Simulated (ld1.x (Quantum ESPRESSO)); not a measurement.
# A TM potential for Tm, from input to tests

Aim: build the potential from the settings below, then test how well it stands in for the atom: other configurations, scattering, ghost states and the plane-wave cutoff that it needs.

Method: ld1.x (Quantum ESPRESSO) 7.5, BLYP, scalar-relativistic.

## Step 1: Starting point

The settings as typed:

| Property | Result |
| --- | --- |
| element | thulium (Tm, Z = 69) |
| type | norm-conserving Troullier–Martins (Kleinman–Bylander form) |
| frozen core | [Kr] 4d10 |
| valence charge | 23 |
| reference configuration | 4f13 5s2 5p6 5d0 6s0 6p0 (charge +2) |
| partial waves | 5s (bound): rc 1.35 bohr; 5p (bound): rc 2.30 bohr; 4f (bound): rc 0.80 bohr; 5d (bound, empty): rc 2.10 bohr |
| local potential | the d channel |
| core correction | not asked for |

The outer shells as boxes (Hund's rule for the drawing; the calculation is spin-unpolarised):

```
[Kr] core
4d [↑↓][↑↓][↑↓][↑↓][↑↓]
4f [↑↓][↑↓][↑↓][↑↓][↑↓][↑↓][↑ ]
5s [↑↓]
5p [↑↓][↑↓][↑↓]
5d [  ][  ][  ][  ][  ]
6s [  ]
6p [  ][  ][  ]
```

An earlier all-electron run gives the scale for the radii.

All-electron outer shells of the reference configuration (BLYP, scalar-relativistic, ld1.x):

```
shell  level (eV)  outermost node (bohr)  outermost maximum (bohr)
   4p     -340.50                   0.26                      0.49
   4d     -185.88                   0.24                      0.50
   5s      -67.89                   0.59                      1.10
   5p      -41.33                   0.63                      1.26
   4f      -17.44                      –                      0.50
   6s      -15.36                   1.47                      2.94
   5d      -13.53                   0.72                      1.90
   6p      -10.65                   1.78                      3.64
```

## Step 2: Generation

Tm.in reads:

```
 &input
   title='Tm', zed=69., rel=1, dft='BLYP', iswitch=3,
   config='[Xe] 4f13 5d0 6s0 6p0',
   nld=4, rlderiv=2.50, eminld=-7.0, emaxld=5.0, deld=0.02
 /
 &inputp
   pseudotype=2, tm=.true., lloc=2,
   nlcc=.false.,
   file_pseudopw='Tm.UPF', file_wfcaegen='ae.wfc', file_wfcncgen='nc.wfc', file_beta='beta', file_chi='chi'
 /
4
5S  1  0   2.00   0.00  1.35  1.35  0.0
5P  2  1   6.00   0.00  2.30  2.30  0.0
4F  4  3  13.00   0.00  0.80  0.80  0.0
5D  3  2   0.00   0.00  2.10  2.10  0.0
 &test
   configts(1)='4f13 5s2 5p6 5d0 6s0 6p0'
 /
```

On the command line:

```
$ ld1.x < Tm.in > Tm.out
```

The output, Tm.out (without the banner and most projector matrices):

```text
     Program LD1 v.7.5
     --------------------------- All-electron run ----------------------------

     Tm
     scalar relativistic calculation

     atomic number is 69.00
     dft =BLYP   lsd =0 sic =0 latt =0  beta=0.20 tr2=1.0E-14
     Exchange-correlation= BLYP
                           (   1   3   1   3   0   0   0)
     mesh =1269 r(mesh) = 101.07810 a.u. xmin = -7.00 dx = 0.01250
     1 Ry =  13.60569312 eV, c = 137.03599908

     n l     nl                  e(Ry)          e(Ha)          e(eV)
     1 0     1S 1( 2.00)     -4359.4209     -2179.7104    -59312.9429
     2 0     2S 1( 2.00)      -736.3814      -368.1907    -10018.9796
     2 1     2P 1( 6.00)      -650.2749      -325.1374     -8847.4403
     3 0     3S 1( 2.00)      -166.2944       -83.1472     -2262.5504
     3 1     3P 1( 6.00)      -140.2276       -70.1138     -1907.8936
     4 0     4S 1( 2.00)       -33.5893       -16.7946      -457.0052
     4 1     4P 1( 6.00)       -25.0262       -12.5131      -340.4982
     3 2     3D 1(10.00)      -108.0594       -54.0297     -1470.2232
     5 0     5S 1( 2.00)        -4.9897        -2.4948       -67.8880
     5 1     5P 1( 6.00)        -3.0378        -1.5189       -41.3316
     4 2     4D 1(10.00)       -13.6618        -6.8309      -185.8788
     4 3     4F 1(13.00)        -1.2820        -0.6410       -17.4431
     5 2     5D 1( 0.00)        -0.9942        -0.4971       -13.5271
     6 0     6S 1( 0.00)        -1.1288        -0.5644       -15.3582
     6 1     6P 1( 0.00)        -0.7828        -0.3914       -10.6504

     final scf error:  5.7E-15 reached in  36 iterations

     Etot =  -27135.330060 Ry,  -13567.665030 Ha, -369194.973587 eV

     Ekin =   29499.591353 Ry,   14749.795677 Ha,  401362.387207 eV
     Encl =  -66626.291181 Ry,  -33313.145591 Ha, -906496.871733 eV
     Eh   =   10562.761133 Ry,    5281.380566 Ha,  143713.686506 eV
     Exc  =    -571.391365 Ry,    -285.695683 Ha,   -7774.175567 eV

     normalization and overlap integrals

     s(1S/1S) =  1.000000  <r> =   0.0200  <r2> =    0.0005  r(max) =   0.0126
     s(2S/2S) =  1.000000  <r> =   0.0849  <r2> =    0.0085  r(max) =   0.0718
     s(2P/2P) =  1.000000  <r> =   0.0754  <r2> =    0.0069  r(max) =   0.0588
     s(3S/3S) =  1.000000  <r> =   0.2210  <r2> =    0.0558  r(max) =   0.2026
     s(3P/3P) =  1.000000  <r> =   0.2203  <r2> =    0.0563  r(max) =   0.2001
     s(4S/4S) =  1.000000  <r> =   0.4978  <r2> =    0.2798  r(max) =   0.4623
     s(4P/4P) =  1.000000  <r> =   0.5285  <r2> =    0.3179  r(max) =   0.4860
     s(3D/3D) =  1.000000  <r> =   0.1998  <r2> =    0.0469  r(max) =   0.1638
     s(5S/5S) =  1.000000  <r> =   1.2289  <r2> =    1.7025  r(max) =   1.0952
     s(5P/5P) =  1.000000  <r> =   1.4651  <r2> =    2.4465  r(max) =   1.2566
     s(4D/4D) =  1.000000  <r> =   0.5718  <r2> =    0.3798  r(max) =   0.4983
     s(4F/4F) =  1.000000  <r> =   0.8009  <r2> =    0.8807  r(max) =   0.4983
     s(5D/5D) =  1.000000  <r> =   2.4642  <r2> =    7.1647  r(max) =   1.8982
     s(6S/6S) =  1.000000  <r> =   3.2653  <r2> =   11.9101  r(max) =   2.9400
     s(6P/6P) =  1.000000  <r> =   4.0380  <r2> =   18.2611  r(max) =   3.6360

     ------------------------ End of All-electron run ------------------------

     --------------------- Generating NC pseudopotential ---------------------

      Generating local pot.: lloc=2, matching radius rcloc =   2.1000

      Wfc   5S  rcut= 1.338  Using Troullier-Martins method

      Wfc   5P  rcut= 2.318  Using Troullier-Martins method

      Wfc   4F  rcut= 0.791  Using Troullier-Martins method

     ------------------- End of pseudopotential generation -------------------

     [... the all-electron block is printed once more ...]


     Computing logarithmic derivative in   2.51472
     Message from routine run_pseudo:
     Warning: convergence not achieved

       Warning: n=2, l=0 expected 1 nodes, found 2
       Setting wfc to zero for this iteration
       (This warning will only be printed once per wavefunction)

     Computing logarithmic derivative in   2.51472
     Computing the partial wave expansion
     R is outside the sphere for l=    0 j= 0.00
     R is outside the sphere for l=    1 j= 0.00
       no projector for channel:   2
     R is outside the sphere for l=    3 j= 0.00

     ---------------------- Testing the pseudopotential ----------------------

     Tm
     scalar relativistic calculation

     atomic number is 69.00   valence charge is 23.00
     dft =BLYP   lsd =0 sic =0 latt =0  beta=0.20 tr2=1.0E-14
     mesh =1269 r(mesh) = 101.07810 xmin = -7.00 dx = 0.01250

     n l     nl             e AE (Ry)        e PS (Ry)    De AE-PS (Ry)
     4 3     4F   1(13.00)       -1.28204       -1.28173       -0.00031
     1 0     5S   1( 2.00)       -4.98968       -4.98972        0.00004
     2 1     5P   1( 6.00)       -3.03782       -3.03782        0.00000
     3 2     5D   1( 0.00)       -0.99422       -0.99422       -0.00000
     2 0     6S   1( 0.00)       -1.12881       -1.12881        0.00000
     3 1     6P   1( 0.00)       -0.78279       -0.82216        0.03937  !

     eps = 7.4E-10  iter =201

     Etot =  -27135.330060 Ry,  -13567.665030 Ha, -369194.973587 eV
     Etotps =  -431.219964 Ry,    -215.609982 Ha,   -5867.046499 eV

     Ekin =     595.762728 Ry,     297.881364 Ha,    8105.764857 eV
     Encl =    -898.784353 Ry,    -449.392177 Ha,  -12228.584096 eV
     Ehrt =     398.237344 Ry,     199.118672 Ha,    5418.295093 eV
     Ecxc =     -39.766448 Ry,     -19.883224 Ha,    -541.050090 eV
     Epseu=    -486.669235 Ry,    -243.334617 Ha,   -6621.472263 eV

     ---------------------- End of pseudopotential test ----------------------
```

Wall time 9.5 s (1 thread, shared host). (Generation and the later configuration tests together.)

Partial waves on a coarse radial grid (AE all-electron, PS pseudo):

```
r (bohr)   4f AE   4f PS    5s AE   5s PS
   0.115  0.1583  0.0406   0.1755  0.0513
   0.230  0.6353  0.4128   0.1264  0.1111
   0.345  0.9952  0.9865  -0.4918  0.1890
   0.460  1.1289  1.2142  -0.4797  0.2956
   0.575  1.1115  1.1432  -0.0638  0.4385
   0.690  1.0253  1.0269   0.4022  0.6152
   0.805  0.9171  0.9171   0.7563  0.8031
   0.920  0.8086  0.8086   0.9670  0.9605
   1.035  0.7085  0.7085   1.0551  1.0477
   1.150  0.6196  0.6196   1.0554  1.0540
   1.265  0.5420  0.5420   0.9995  0.9994
   1.380  0.4748  0.4748   0.9121  0.9121
   1.495  0.4168  0.4168   0.8106  0.8106
   1.610  0.3668  0.3668   0.7065  0.7065
   1.725  0.3236  0.3236   0.6066  0.6066
   1.840  0.2863  0.2863   0.5148  0.5148
   1.955  0.2538  0.2538   0.4329  0.4329
   2.070  0.2255  0.2255   0.3611  0.3611
   2.185  0.2008  0.2008   0.2995  0.2995
   2.300  0.1792  0.1792   0.2471  0.2471
   2.415  0.1601  0.1601   0.2029  0.2029
   2.530  0.1433  0.1433   0.1660  0.1660
   2.645  0.1284  0.1284   0.1354  0.1354
   2.760  0.1152  0.1152   0.1101  0.1101
   2.875  0.1035  0.1035   0.0893  0.0893
   2.990  0.0930  0.0930   0.0723  0.0723
```

[end of part 1 of 2]
